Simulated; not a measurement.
# EuGa3Cu: a single-point run

The task is a single-point run on EuGa3Cu. The structure is shown as the input types it.

Computed with an electronic-structure code (DFT PBE, scalar-relativistic, plane waves, PAW; settings changed, unless a step's input says otherwise).

13 further runs of the same task are left out: 4 that didn't finish, 9 set aside as unsound or not needed. Runs told in other sessions of the task aren't counted.

### Step 1. Starting point

The structure is tetragonal, space group I4mm (No. 107). Conventional cell: a = 4.257 Å, b = 4.257 Å, c = 10.648 Å, α = 90.00°, β = 90.00°, γ = 90.00°. Eu (site symmetry 4mm) is surrounded by 12 Ga at 3.19 to 3.44 Å and 4 Cu at 3.30 Å. Around Ga (site symmetry 2mm) lie 2 Cu at 2.48 Å and 2 Ga at 2.68 Å. Ga (site symmetry 4mm) has 1 Cu at 2.41 Å and 4 Ga at 2.68 Å in its first shell of neighbours. Cu (site symmetry 4mm) is surrounded by 5 Ga at 2.41 to 2.48 Å.

Structure file:

```xyz
5
Lattice="-2.1287 2.1287 5.3242 2.1287 -2.1287 5.3242 2.1287 2.1287 -5.3242" Properties=species:S:1:pos:R:3 pbc="T T T"
Eu    0.0000    0.0000    1.4800
Ga    0.0000    2.1287    4.1797
Ga    2.1287    0.0000    4.1797
Ga    0.0000    0.0000    7.8729
Cu    0.0000    0.0000    5.4587
```

### Step 2. Input and run

Input file input.yaml:

```yaml
crystal:
  lattice:
    - [-2.1286748711, 2.1286748711, 5.3242161243]
    - [2.1286748711, -2.1286748711, 5.3242161243]
    - [2.1286748711, 2.1286748711, -5.3242161243]
  atoms:
    - { symbol: Eu, position: [0.1389914669, 0.1389914669, 0.0], spin: 7.35 }
    - { symbol: Ga, position: [0.8925142203, 0.3925142203, 0.5] }
    - { symbol: Ga, position: [0.3925142203, 0.8925142203, 0.5] }
    - { symbol: Ga, position: [0.7393466017, 0.7393466017, 0.0] }
    - { symbol: Cu, position: [0.5126334909, 0.5126334909, 0.0] }
basis:
  ecutwfc: 420
kpoints:
  mp_grid: { grid: [10, 10, 10] }
hamiltonian:
  xc: pbe
scf:
  occupations: { method: gaussian, width: 0.05 }
  lower_state_search: "off"
  mixing: { algorithm: anderson, beta: 0.005, ndim: 1 }
  max_iter: 60
output:
  forces: true
  eigenvalues: true
  stress: true
magnetization:
  spin_polarized: true
```

Started as:

```
> dft run input.yaml --threads 8 --pin off --max-ram 14336MiB --backend cpu --events-out ev --progress --plain --runs-dir out
```

**Question.** How will this run end, and is anything wrong with its input?

The SCF did not converge in 60 cycles. The density residual dr2 creeps down, from 40.5 to 2.66 eV (threshold 1.0e-7), too slowly to finish within the cap. The test that failed last is that of the onsite residual, at 18.7. Nothing that it prints is a result.

Look at the input: scf.mixing.algorithm is anderson; scf.mixing.beta is 0.005; scf.mixing.ndim is 1. The mixing step is so small that the density hardly moves per cycle. Several mixing settings were changed at once, so this run can't tell how much each is to blame.

The cure: use a normal mixing step with a history.

Run times: of two timed runs behind this (inputs of 5 atoms; 1 unconverged or failed), the shorter lasted 57 s of wall time and the longer 2.2 min, on 8 threads of Arm Neoverse V1. The hosts were shared, and the program was a development build.
